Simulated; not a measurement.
# CsRh2: from a guess to a relaxed structure, part 2 of 3

Where does this trial cell of CsRh2 go when cell and atoms are let free?

DFT PBE, scalar-relativistic, plane waves, PAW. The steps go on from the part before.

**3. A loose first relaxation**

Contents of input.yaml:

```yaml
crystal:
  lattice:
    - [3.28270617, -3.74490444, 0.0]
    - [3.28270617, 3.74490444, 0.0]
    - [0.0, 0.0, 3.3510947]
  atoms:
    - { symbol: Cs, position: [0.5, 0.5, 0.0] }
    - { symbol: Rh, position: [0.0, 0.5, 0.0] }
    - { symbol: Rh, position: [0.5, 0.0, 0.0] }
basis:
  ecutwfc: 420
kpoints:
  mp_grid: { grid: [4, 4, 6] }
hamiltonian:
  xc: pbe
scf:
  occupations: { method: gaussian, width: 0.1 }
  lower_state_search: "off"
output:
  forces: true
  stress: true
  eigenvalues: true
relax:
  adjacent_minimum: "off"
  f_tol: 0.04
  max_steps: 70
  cell: { stress_tol: 0.4 }
```

Launch:

```console
$ dft run input.yaml --threads 1 --pin off --max-ram 2560MiB --backend cpu --events-out ev --progress --plain --runs-dir out
```

The log of the run:

```text
Warning: RAYON_NUM_THREADS=1 ignored (pool sized by the plan → 1); use --threads N
Engine: dft, x86_64-unknown-linux-gnu
Pseudopotentials: kind: paw
Pseudopotential: Cs, paw, valence charge 9, recommended cutoff 420 eV (normal), Cs.paw
Pseudopotential: Rh, paw, valence charge 17, recommended cutoff 420 eV (normal), Rh.paw
Functional definition: PBE
  parameter kappa = 0.804
  parameter beta = 0.06672455060314922
  exchange = pbe_x(kappa = kappa, mu = beta*pi^2/3)
  correlation = pbe_c(beta = beta)
Crystal: 3 atoms, lattice volume = 82.393 Å³
Basis set: ecut = 420 eV, 1609 PW (Γ), exchange–correlation on 72×72×48 points (8 copies of the dense FFT grid, shifted against one another)
Bands: 26, of which v1, the nominal top of the filled ones, is band 22 counted from 1 (21 counted from 0)
Symmetry: 8 space group operations
Space group: Cmmm (ITA 65), of the structure as read, at distance tolerance 4.4e-5 Å
k-points: 28 of 96
Non-local potential: Cs, projectors of the file, l = 0: 3, l = 1: 2, l = 2: 2, l = 3: 2
Non-local potential: Rh, projectors of the file, l = 0: 3, l = 1: 2, l = 2: 2, l = 3: 1
PAW form: soft (Blöchl's): semilocal exchange-correlation on the pseudo side does not see the compensation charge
PAW one-centre angular grid: Cs, 194 points (default); XC on 64 Gauss nodes
PAW one-centre angular grid: Rh, 590 points (default); XC on 64 Gauss nodes
Initial density: superposition of atomic densities (neutral atoms: chi_scale 0, normalization atom), corrected by the library's trained network
Initial wavefunctions: pseudopotential atomic-orbital guess
Functional: x = pbe(κ = 0.804, μ = 0.2195149727645171), c = pbe(β = 0.06672455060314922)
SCF iter   1: F=—  HF=-18471.422391 eV  |F-HF|=—  |Δ(HF+E_count)|=         —  Δρ=7.46e-2  dr2=5.02e0  ethr=1.77e-3  ⟨swp⟩=6.6  Hψ=3702  notcnv=0
preconditioner: auto → LDOS  [metal: Δε(μ)=0.019 eV  Ē_g=6.231 eV  σ=0.100 eV  W_gap=0.11  n_scr=18 (ndim 8)  ℏωp=20.5 eV  f_vac=0.086  D(μ)=5.86/eV (n_scr^D=64)  β→1.0]
SCF iter   2: F=—  HF=-18470.709049 eV  |F-HF|=—  |Δ(HF+E_count)|=   7.13e-1  Δρ=5.18e-2  dr2=2.36e0  ethr=1.77e-3  ⟨swp⟩=3.8  Hψ=1760  notcnv=0  defer=7
SCF iter   3: F=—  HF=-18470.086355 eV  |F-HF|=—  |Δ(HF+E_count)|=   6.23e-1  Δρ=1.14e-2  dr2=2.94e-2  ethr=1.77e-3  ⟨swp⟩=3.0  Hψ=1432  notcnv=0  defer=6
SCF iter   4: F=—  HF=-18470.082684 eV  |F-HF|=—  |Δ(HF+E_count)|=   3.67e-3  Δρ=2.91e-3  dr2=4.01e-3  ethr=6.84e-5  ⟨swp⟩=2.1  Hψ=1459  notcnv=0  defer=5
SCF iter   5: F=—  HF=-18470.083321 eV  |F-HF|=—  |Δ(HF+E_count)|=   6.37e-4  Δρ=7.61e-4  dr2=3.44e-4  ethr=9.34e-6  ⟨swp⟩=2.0  Hψ=945  notcnv=0  defer=5
SCF iter   6: F=—  HF=-18470.083393 eV  |F-HF|=—  |Δ(HF+E_count)|=   7.28e-5  Δρ=3.13e-4  dr2=4.86e-5  ethr=8.00e-7  ⟨swp⟩=2.0  Hψ=980  notcnv=0  defer=5
SCF iter   7: F=—  HF=-18470.083419 eV  |F-HF|=—  |Δ(HF+E_count)|=   2.53e-5  Δρ=1.03e-4  dr2=7.96e-6  ethr=1.13e-7  ⟨swp⟩=2.3  Hψ=962  notcnv=0  defer=5
SCF iter   8: F=—  HF=-18470.083420 eV  |F-HF|=—  |Δ(HF+E_count)|=   1.50e-6  Δρ=2.40e-5  dr2=2.40e-7  ethr=1.85e-8  ⟨swp⟩=2.0  Hψ=978  notcnv=0  defer=5
SCF iter   9: F=-18470.083420 eV  HF=-18470.083420 eV  |F-HF|=8.55e-9  |Δ(HF+E_count)|=   9.54e-8  Δρ=6.70e-6  dr2=2.44e-8  ethr=2.33e-10  ⟨swp⟩=6.0  Hψ=3020  notcnv=0
SCF 1 converged in 9 iterations: F = -18470.083420 eV  dr2 = 2.44e-8
relax step   1: F+E_penalty+E_count = -18470.08342039 eV  Δ(F+E_penalty+E_count) = +0.000e0 eV  max|allowed force component| = 2.630e-29 eV/Å  Δτ_max = 0.0000 Å  P = +1.737 GPa  Ω = 82.393 Å³  (9 SCF iters, dr2 threshold 1.00e-7 eV, accepted)
Crystal: 3 atoms, lattice volume = 81.882 Å³
Basis set: ecut = 420 eV, 1597 PW (Γ), exchange–correlation on 72×72×48 points (8 copies of the dense FFT grid, shifted against one another)
Initial density: handed on by an earlier stage of this run
Initial wavefunctions: those handed on with the density
iter 1 solved again at ethr=3.62e-4 eV; its pass at ethr=3.10e-3 eV (dr2=1.56e-1 eV) is discarded
SCF iter   1: F=—  HF=-18470.402599 eV  |F-HF|=—  |Δ(HF+E_count)|=         —  Δρ=1.60e-2  dr2=1.55e-1  ethr=3.62e-4  ⟨swp⟩=1.0  Hψ=4273  notcnv=0
preconditioner: auto → LDOS  [metal: Δε(μ)=0.015 eV  Ē_g=6.018 eV  σ=0.100 eV  W_gap=0.08  n_scr=18 (ndim 8)  ℏωp=20.5 eV  f_vac=0.083  D(μ)=6.00/eV (n_scr^D=64)  β→1.0]
SCF iter   2: F=—  HF=-18470.381279 eV  |F-HF|=—  |Δ(HF+E_count)|=   2.13e-2  Δρ=9.64e-3  dr2=3.07e-2  ethr=3.60e-4  ⟨swp⟩=2.1  Hψ=1111  notcnv=0
SCF iter   3: F=—  HF=-18470.378376 eV  |F-HF|=—  |Δ(HF+E_count)|=   2.90e-3  Δρ=2.72e-3  dr2=3.40e-3  ethr=7.14e-5  ⟨swp⟩=2.9  Hψ=1443  notcnv=0
SCF iter   4: F=—  HF=-18470.378139 eV  |F-HF|=—  |Δ(HF+E_count)|=   2.37e-4  Δρ=7.43e-4  dr2=4.29e-4  ethr=7.90e-6  ⟨swp⟩=1.0  Hψ=760  notcnv=0
SCF iter   5: F=—  HF=-18470.378081 eV  |F-HF|=—  |Δ(HF+E_count)|=   5.77e-5  Δρ=1.58e-4  dr2=8.50e-6  ethr=9.97e-7  ⟨swp⟩=2.0  Hψ=928  notcnv=0
SCF iter   6: F=—  HF=-18470.378113 eV  |F-HF|=—  |Δ(HF+E_count)|=   3.21e-5  Δρ=2.87e-5  dr2=3.58e-7  ethr=1.98e-8  ⟨swp⟩=2.0  Hψ=1094  notcnv=0
SCF iter   7: F=-18470.378114 eV  HF=-18470.378114 eV  |F-HF|=5.63e-9  |Δ(HF+E_count)|=   5.35e-7  Δρ=7.01e-6  dr2=2.14e-8  ethr=6.98e-10  ⟨swp⟩=5.3  Hψ=3144  notcnv=0
SCF 2 converged in 7 iterations: F = -18470.378114 eV  dr2 = 2.14e-8
relax step   2: F+E_penalty+E_count = -18470.37811398 eV  Δ(F+E_penalty+E_count) = -2.947e-1 eV  max|allowed force component| = 6.732e-29 eV/Å  Δτ_max = 0.0000 Å  P = +0.338 GPa  Ω = 81.882 Å³  energy of the carried Pulay correction = +9.731e-5 eV  (7 SCF iters, dr2 threshold 3.00e-7 eV, accepted)
Crystal: 3 atoms, lattice volume = 80.406 Å³
Basis set: ecut = 420 eV, 1569 PW (Γ), exchange–correlation on 72×72×48 points (8 copies of the dense FFT grid, shifted against one another)
iter 1 solved again at ethr=3.33e-4 eV; its pass at ethr=3.10e-3 eV (dr2=1.43e-1 eV) is discarded
SCF iter   1: F=—  HF=-18470.741576 eV  |F-HF|=—  |Δ(HF+E_count)|=         —  Δρ=1.57e-2  dr2=1.43e-1  ethr=3.33e-4  ⟨swp⟩=1.0  Hψ=4275  notcnv=0
preconditioner: auto → LDOS  [metal: Δε(μ)=0.032 eV  Ē_g=6.035 eV  σ=0.100 eV  W_gap=0.18  n_scr=18 (ndim 8)  ℏωp=20.7 eV  f_vac=0.086  D(μ)=5.66/eV (n_scr^D=56)  β→1.0]
SCF iter   2: F=—  HF=-18470.722715 eV  |F-HF|=—  |Δ(HF+E_count)|=   1.89e-2  Δρ=9.40e-3  dr2=3.12e-2  ethr=3.32e-4  ⟨swp⟩=2.0  Hψ=1107  notcnv=0
SCF iter   3: F=—  HF=-18470.719252 eV  |F-HF|=—  |Δ(HF+E_count)|=   3.46e-3  Δρ=2.06e-3  dr2=2.54e-3  ethr=7.27e-5  ⟨swp⟩=2.6  Hψ=1382  notcnv=0
SCF iter   4: F=—  HF=-18470.719091 eV  |F-HF|=—  |Δ(HF+E_count)|=   1.61e-4  Δρ=4.26e-4  dr2=1.68e-4  ethr=5.90e-6  ⟨swp⟩=1.3  Hψ=853  notcnv=0
SCF iter   5: F=—  HF=-18470.719100 eV  |F-HF|=—  |Δ(HF+E_count)|=   9.13e-6  Δρ=1.90e-4  dr2=1.11e-5  ethr=3.90e-7  ⟨swp⟩=2.0  Hψ=976  notcnv=0
SCF iter   6: F=—  HF=-18470.719101 eV  |F-HF|=—  |Δ(HF+E_count)|=   1.04e-6  Δρ=2.65e-5  dr2=3.29e-7  ethr=2.58e-8  ⟨swp⟩=2.5  Hψ=1359  notcnv=0
SCF iter   7: F=-18470.719102 eV  HF=-18470.719102 eV  |F-HF|=1.84e-9  |Δ(HF+E_count)|=   3.54e-7  Δρ=8.53e-6  dr2=3.68e-8  ethr=6.98e-10  ⟨swp⟩=5.1  Hψ=3123  notcnv=0
SCF 3 converged in 7 iterations: F = -18470.719102 eV  dr2 = 3.68e-8
relax step   3: F+E_penalty+E_count = -18470.71910173 eV  Δ(F+E_penalty+E_count) = -3.410e-1 eV  max|allowed force component| = 3.366e-29 eV/Å  Δτ_max = 0.0000 Å  P = +0.094 GPa  Ω = 80.406 Å³  energy of the carried Pulay correction = +4.250e-4 eV  (7 SCF iters, dr2 threshold 3.00e-7 eV, accepted)
[... from here on, the SCF cycles and remarks between the steps are left out ...]
relax step   4: F+E_penalty+E_count = -18471.12070037 eV  Δ(F+E_penalty+E_count) = -4.016e-1 eV  max|allowed force component| = 0.000e0 eV/Å  Δτ_max = 0.0000 Å  P = +0.406 GPa  Ω = 78.219 Å³  energy of the carried Pulay correction = +9.178e-4 eV  (6 SCF iters, dr2 threshold 3.00e-7 eV, accepted)
relax step   5: F+E_penalty+E_count = -18471.49563084 eV  Δ(F+E_penalty+E_count) = -3.749e-1 eV  max|allowed force component| = 1.683e-29 eV/Å  Δτ_max = 0.0000 Å  P = +1.434 GPa  Ω = 75.940 Å³  energy of the carried Pulay correction = +1.447e-3 eV  (7 SCF iters, dr2 threshold 3.00e-7 eV, accepted)
relax step   6: F+E_penalty+E_count = -18471.81860189 eV  Δ(F+E_penalty+E_count) = -3.230e-1 eV  max|allowed force component| = 6.732e-29 eV/Å  Δτ_max = 0.0000 Å  P = +1.513 GPa  Ω = 75.760 Å³  energy of the carried Pulay correction = +1.541e-3 eV  (7 SCF iters, dr2 threshold 3.00e-7 eV, accepted)
relax step   7: F+E_penalty+E_count = -18472.06494903 eV  Δ(F+E_penalty+E_count) = -2.463e-1 eV  max|allowed force component| = 6.732e-29 eV/Å  Δτ_max = 0.0000 Å  P = +1.733 GPa  Ω = 74.856 Å³  energy of the carried Pulay correction = +1.782e-3 eV  (7 SCF iters, dr2 threshold 3.00e-7 eV, accepted)
relax step   8: F+E_penalty+E_count = -18472.10498101 eV  Δ(F+E_penalty+E_count) = -4.003e-2 eV  max|allowed force component| = 1.683e-28 eV/Å  Δτ_max = 0.0000 Å  P = -0.913 GPa  Ω = 75.929 Å³  energy of the carried Pulay correction = +1.596e-3 eV  (6 SCF iters, dr2 threshold 3.00e-7 eV, accepted)
relax step   9: F+E_penalty+E_count = -18471.97392293 eV  Δ(F+E_penalty+E_count) = +1.311e-1 eV  max|allowed force component| = 2.019e-28 eV/Å  Δτ_max = 0.0000 Å  P = -2.538 GPa  Ω = 75.382 Å³  energy of the carried Pulay correction = +1.638e-3 eV  (6 SCF iters, dr2 threshold 3.00e-7 eV, rejected (line search))
relax step  10: F+E_penalty+E_count = -18472.12207133 eV  Δ(F+E_penalty+E_count) = -1.709e-2 eV  max|allowed force component| = 3.392e-29 eV/Å  Δτ_max = 0.0000 Å  P = +0.229 GPa  Ω = 75.160 Å³  energy of the carried Pulay correction = +1.738e-3 eV  (8 SCF iters, accepted)
relax step  11: F+E_penalty+E_count = -18472.12231651 eV  Δ(F+E_penalty+E_count) = -2.452e-4 eV  max|allowed force component| = 4.838e-29 eV/Å  Δτ_max = 0.0000 Å  P = +0.021 GPa  Ω = 75.300 Å³  energy of the carried Pulay correction = +1.710e-3 eV  (4 SCF iters, dr2 threshold 3.00e-7 eV, accepted)
relax step  12: F+E_penalty+E_count = -18472.45677281 eV  Δ(F+E_penalty+E_count) = -3.345e-1 eV  max|allowed force component| = 6.521e-29 eV/Å  Δτ_max = 0.0000 Å  P = +5.110 GPa  Ω = 75.300 Å³  stress off target by 1.44e1 GPa  SCF on the basis re-selected at this cell (its energy is not comparable with the rows above)  (8 SCF iters)
relax step  13: F+E_penalty+E_count = -18472.62944754 eV  Δ(F+E_penalty+E_count) = -1.727e-1 eV  max|allowed force component| = 1.683e-29 eV/Å  Δτ_max = 0.0000 Å  P = +4.167 GPa  Ω = 76.768 Å³  energy of the carried Pulay correction = -1.298e-4 eV  (6 SCF iters, dr2 threshold 3.00e-7 eV, accepted)
relax step  14: F+E_penalty+E_count = -18472.81193294 eV  Δ(F+E_penalty+E_count) = -1.825e-1 eV  max|allowed force component| = 1.683e-29 eV/Å  Δτ_max = 0.0000 Å  P = +2.990 GPa  Ω = 79.019 Å³  energy of the carried Pulay correction = -3.894e-4 eV  (6 SCF iters, dr2 threshold 3.00e-7 eV, accepted)
relax step  15: F+E_penalty+E_count = -18472.95521180 eV  Δ(F+E_penalty+E_count) = -1.433e-1 eV  max|allowed force component| = 2.787e-29 eV/Å  Δτ_max = 0.0000 Å  P = +2.543 GPa  Ω = 80.811 Å³  energy of the carried Pulay correction = -4.868e-4 eV  (6 SCF iters, dr2 threshold 3.00e-7 eV, accepted)
relax step  16: F+E_penalty+E_count = -18473.07378919 eV  Δ(F+E_penalty+E_count) = -1.186e-1 eV  max|allowed force component| = 1.683e-29 eV/Å  Δτ_max = 0.0000 Å  P = +1.871 GPa  Ω = 82.872 Å³  energy of the carried Pulay correction = -6.994e-4 eV  (6 SCF iters, dr2 threshold 3.00e-7 eV, accepted)
relax step  17: F+E_penalty+E_count = -18473.15626354 eV  Δ(F+E_penalty+E_count) = -8.247e-2 eV  max|allowed force component| = 2.524e-29 eV/Å  Δτ_max = 0.0000 Å  P = +1.728 GPa  Ω = 84.100 Å³  energy of the carried Pulay correction = -6.411e-4 eV  (6 SCF iters, dr2 threshold 3.00e-7 eV, accepted)
relax step  18: F+E_penalty+E_count = -18473.15108147 eV  Δ(F+E_penalty+E_count) = +5.182e-3 eV  max|allowed force component| = 6.732e-29 eV/Å  Δτ_max = 0.0000 Å  P = -1.984 GPa  Ω = 88.606 Å³  energy of the carried Pulay correction = -1.693e-3 eV  (7 SCF iters, dr2 threshold 3.00e-7 eV, rejected (line search))
relax step  19: F+E_penalty+E_count = -18473.17944287 eV  Δ(F+E_penalty+E_count) = -2.318e-2 eV  max|allowed force component| = 1.683e-29 eV/Å  Δτ_max = 0.0000 Å  P = +0.543 GPa  Ω = 85.570 Å³  energy of the carried Pulay correction = -9.109e-4 eV  (8 SCF iters, accepted)
relax step  20: F+E_penalty+E_count = -18473.18513861 eV  Δ(F+E_penalty+E_count) = -5.696e-3 eV  max|allowed force component| = 1.348e-28 eV/Å  Δτ_max = 0.0000 Å  P = +0.018 GPa  Ω = 86.380 Å³  energy of the carried Pulay correction = -9.957e-4 eV  (5 SCF iters, dr2 threshold 3.00e-7 eV, accepted)
relax step  21: F+E_penalty+E_count = -18473.25746352 eV  Δ(F+E_penalty+E_count) = -7.232e-2 eV  max|allowed force component| = 1.346e-28 eV/Å  Δτ_max = 0.0000 Å  P = +1.302 GPa  Ω = 86.380 Å³  stress off target by 3.60e0 GPa  SCF on the basis re-selected at this cell (its energy is not comparable with the rows above)  (8 SCF iters)
relax step  22: F+E_penalty+E_count = -18473.29395423 eV  Δ(F+E_penalty+E_count) = -3.649e-2 eV  max|allowed force component| = 1.338e-28 eV/Å  Δτ_max = 0.0000 Å  P = +0.723 GPa  Ω = 88.336 Å³  energy of the carried Pulay correction = -3.587e-4 eV  (6 SCF iters, dr2 threshold 3.00e-7 eV, accepted)
relax step  23: F+E_penalty+E_count = -18473.31414822 eV  Δ(F+E_penalty+E_count) = -2.019e-2 eV  max|allowed force component| = 4.207e-30 eV/Å  Δτ_max = 0.0000 Å  P = +0.317 GPa  Ω = 90.392 Å³  energy of the carried Pulay correction = -7.909e-4 eV  (6 SCF iters, dr2 threshold 3.00e-7 eV, accepted)
iter 1 solved again at ethr=9.16e-7 eV; its pass at ethr=3.10e-3 eV (dr2=3.94e-4 eV) is discarded
SCF iter   1: F=—  HF=-18473.309624 eV  |F-HF|=—  |Δ(HF+E_count)|=         —  Δρ=4.69e-4  dr2=1.33e-5  ethr=9.16e-7  ⟨swp⟩=2.8  Hψ=4845  notcnv=0
preconditioner: auto → LDOS  [metal: Δε(μ)=0.044 eV  Ē_g=5.787 eV  σ=0.100 eV  W_gap=0.24  n_scr=18 (ndim 8)  ℏωp=19.5 eV  f_vac=0.111  D(μ)=4.84/eV (n_scr^D=50)  β→1.0]
SCF iter   2: F=—  HF=-18473.315227 eV  |F-HF|=—  |Δ(HF+E_count)|=   5.60e-3  Δρ=1.23e-4  dr2=2.07e-5  ethr=3.09e-8  ⟨swp⟩=2.0  Hψ=1105  notcnv=0
SCF iter   3: F=—  HF=-18473.315223 eV  |F-HF|=—  |Δ(HF+E_count)|=   3.93e-6  Δρ=3.92e-5  dr2=1.07e-6  ethr=3.09e-8  ⟨swp⟩=2.1  Hψ=959  notcnv=0
SCF iter   4: F=—  HF=-18473.315221 eV  |F-HF|=—  |Δ(HF+E_count)|=   2.56e-6  Δρ=3.34e-5  dr2=5.76e-7  ethr=2.50e-9  ⟨swp⟩=2.4  Hψ=1208  notcnv=0
SCF iter   5: F=—  HF=-18473.315221 eV  |F-HF|=—  |Δ(HF+E_count)|=   5.30e-7  Δρ=6.37e-6  dr2=1.86e-8  ethr=1.34e-9  ⟨swp⟩=2.2  Hψ=964  notcnv=0
SCF iter   6: F=-18473.315221 eV  HF=-18473.315221 eV  |F-HF|=2.95e-9  |Δ(HF+E_count)|=   8.61e-9  Δρ=1.05e-6  dr2=5.39e-10  ethr=4.47e-12  ⟨swp⟩=3.1  Hψ=3088  notcnv=0
SCF 24 converged in 6 iterations: F = -18473.315221 eV  dr2 = 5.39e-10
relax step  24: F+E_penalty+E_count = -18473.31522143 eV  Δ(F+E_penalty+E_count) = -1.073e-3 eV  max|allowed force component| = 6.311e-30 eV/Å  Δτ_max = 0.0000 Å  P = +0.316 GPa  Ω = 90.392 Å³  stress off target by 3.36e-1 GPa  SCF on the basis re-selected at this cell (its energy is not comparable with the rows above)  (6 SCF iters)
basis re-selected at this cell: Δ(F+E_penalty+E_count) = -1.073e-3 eV, ΔP = -0.001 GPa vs the last step (what re-selecting the basis moved, of the pressure what is left beyond the Pulay correction that the steps carried, after the strain that the cell walked since its last selection, with what the two solves' SCF thresholds leave and, on support functions, any second-order correction that the steps lacked; it is no measure of the basis error at this ecutwfc). This SCF's stress stands 3.36e-1 GPa from its target on what of the cell is left free (relax.cell.stress_tol is 4.00e-1 GPa) and its largest allowed force component is 6.31e-30 eV/Å (relax.f_tol is 4.00e-2 eV/Å): within both
SCF converged after 6 iterations
Free energy (F): -18473.315221 eV
Harris-Foulkes:  -18473.315221 eV  (|F-HF|=2.95e-9)
Internal energy: -18473.291101 eV  (E = F + TS)
E sigma→0 (E₀):  -18473.303161 eV
Entropy (-TS):   -0.024121 eV (-8.040 meV/atom)
Fermi energy:    9.432734 eV
--- Per-component energies (eV) ---
  E_band       = -595.272266
  E_kinetic    = 1290.098717
  E_local      = -6960.634311  (includes V_loc(G=0)·N_el)
  E_nonlocal   = 747.597454
  E_hartree    = 2787.863360
  E_xc         = -615.203744
  E_vxc        = -679.464128  (∫ρ·V_xc dr)
  E_paw        = -12244.096282  (= ΣΔE_a)
  E_vpaw       = -568.597781  (= ΣTr[D̂ρ^β])
  E_aug_tail   = 0.001746  (compensation charges beyond the density's cutoff)
  E_ewald      = -3478.918040
  E_smearing   = -0.024121  (= −TS)
  E_closure    = 0.000000  (closes the sum)
  Σ components = -18473.315221   (vs F -18473.315221, Δ=0.00e0)
--- Forces (eV/Å), atoms counted from 1 ---
  atom   1  Cs     0.00000000     0.00000000     0.00000000
  atom   2  Rh    -0.00000000     0.00000000     0.00000000
  atom   3  Rh     0.00000000     0.00000000     0.00000000
  max |Σ_I F_I| component: 9.47e-30 eV/Å
--- Stress (GPa, compression-positive) ---
        0.285848       0.000000       0.000000
        0.000000       0.325369       0.000000
        0.000000       0.000000       0.336401
  P = ⅓ Tr σ = 0.3159 GPa (3.159 kbar)
--- Band table (eV; the first three rows and the last of 28) ---
  k-point 0: bands = ["-68.5851", "-68.3802", "-37.7198", "-36.3283", "-36.3004", "-36.1696", "-35.9672", "-35.7980", "-13.6801", "-0.3721", "-0.3008", "2.5599", "3.9893", "5.5292", "5.6519", "6.4479", "7.2424", "7.8094", "8.6581", "8.9763", "9.4599", "10.3385", "10.3660", "11.2939", "11.5568", "12.6936"]
  k-point 1: bands = ["-68.5835", "-68.3787", "-37.7171", "-36.3534", "-36.2992", "-36.1917", "-35.9649", "-35.7961", "-13.4495", "-0.1550", "-0.0948", "0.8852", "4.0568", "5.6649", "5.9850", "6.2395", "7.4185", "8.0950", "8.3254", "9.1445", "9.1820", "10.2331", "10.3789", "11.6520", "12.2769", "13.8236"]
  k-point 2: bands = ["-68.5802", "-68.3757", "-37.7117", "-36.4033", "-36.2966", "-36.2356", "-35.9603", "-35.7923", "-12.9191", "-1.5773", "0.3381", "0.3643", "4.1668", "5.2460", "5.8309", "7.2392", "7.7028", "8.1641", "8.6794", "9.0086", "10.0291", "10.1371", "10.4084", "12.7087", "12.9180", "13.3781"]
  k-point 27: bands = ["-68.5786", "-68.3742", "-37.7089", "-36.4282", "-36.2954", "-36.2575", "-35.9580", "-35.7903", "-12.6025", "-2.6356", "0.4789", "0.6068", "4.2361", "4.9452", "6.0538", "7.0775", "8.4831", "8.5963", "9.3756", "9.3776", "9.9303", "10.4154", "11.1947", "12.1416", "12.5430", "12.6971"]
--- Relaxed structure (21 steps of the walk, 19 accepted, 3 SCFs on fresh bases) ---
  F+E_penalty+E_count = -18473.31522143 eV   max|allowed force component| = 6.311e-30 eV/Å   (the final SCF, on the basis selected at the relaxed cell)
  cell:  # Å, volume = 90.3922 Å³
    - [2.3407072353056626, -6.309014152055877, 0.0]
    - [2.3407072353056626, 6.309014152055877, 0.0]
    - [0.0, 0.0, 3.0604998545736537]
  atoms:
    - { symbol: Cs, position: [0.5, 0.5, 0.0] }
    - { symbol: Rh, position: [0.0, 0.5, 0.0] }
    - { symbol: Rh, position: [0.5, 0.0, 0.0] }
```

Run time: 78 s. Hardware: 1 thread of Intel Xeon Platinum 8375C at 2.90GHz (Ice Lake), shared host; peak memory 0.43 GiB.

Step by step:

| step | E - E(step 1) (eV/cell) | largest force component (eV/Å) | pressure (GPa) | volume (Å³) |
| --- | --- | --- | --- | --- |
| 1 | 0.0000 | 0.0000 | 1.74 | 82.39 |
| 2 | -0.2947 | 0.0000 | 0.34 | 81.88 |
| 3 | -0.6357 | 0.0000 | 0.09 | 80.41 |
| 4 | -1.0373 | 0.0000 | 0.41 | 78.22 |
| 5 | -1.4122 | 0.0000 | 1.43 | 75.94 |
| 6 | -1.7352 | 0.0000 | 1.51 | 75.76 |
| 7 | -1.9815 | 0.0000 | 1.73 | 74.86 |
| 8 | -2.0216 | 0.0000 | -0.91 | 75.93 |
| 9 | -1.8905 | 0.0000 | -2.54 | 75.38 |
| 10 | -2.0387 | 0.0000 | 0.23 | 75.16 |
| 11 | -2.0389 | 0.0000 | 0.02 | 75.30 |
| 12 | -2.3734 | 0.0000 | 5.11 | 75.30 |
| 13 | -2.5460 | 0.0000 | 4.17 | 76.77 |
| 14 | -2.7285 | 0.0000 | 2.99 | 79.02 |
| 15 | -2.8718 | 0.0000 | 2.54 | 80.81 |
| 16 | -2.9904 | 0.0000 | 1.87 | 82.87 |
| 17 | -3.0728 | 0.0000 | 1.73 | 84.10 |
| 18 | -3.0677 | 0.0000 | -1.98 | 88.61 |
| 19 | -3.0960 | 0.0000 | 0.54 | 85.57 |
| 20 | -3.1017 | 0.0000 | 0.02 | 86.38 |
| 21 | -3.1740 | 0.0000 | 1.30 | 86.38 |
| 22 | -3.2105 | 0.0000 | 0.72 | 88.34 |
| 23 | -3.2307 | 0.0000 | 0.32 | 90.39 |
| 24 | -3.2318 | 0.0000 | 0.32 | 90.39 |

Step 1 is the start. Steps 12, 21, 24 each repeat the geometry before them on a plane-wave basis chosen anew, so the energy can jump there without any move. Steps 9, 18 were tried and not accepted.

Lengths and angles in the start's conventional setting:

|  | before | after | change |
| --- | --- | --- | --- |
| a (Å) | 6.565 | 4.681 | -28.7 % |
| b (Å) | 7.490 | 12.618 | +68.5 % |
| c (Å) | 3.351 | 3.060 | -8.7 % |
| volume (Å³/atom) | 27.46 | 30.13 | +9.7 % |
| shortest distance (Å) | 2.490 | 2.341 | -6.0 % |
| space group (0.01 Å) | Cmmm | Cmmm | same |

Forces and stress were held to the start's 8 operations: a distortion of lower symmetry was not tested.

(Part 2 of 3 ends here.)
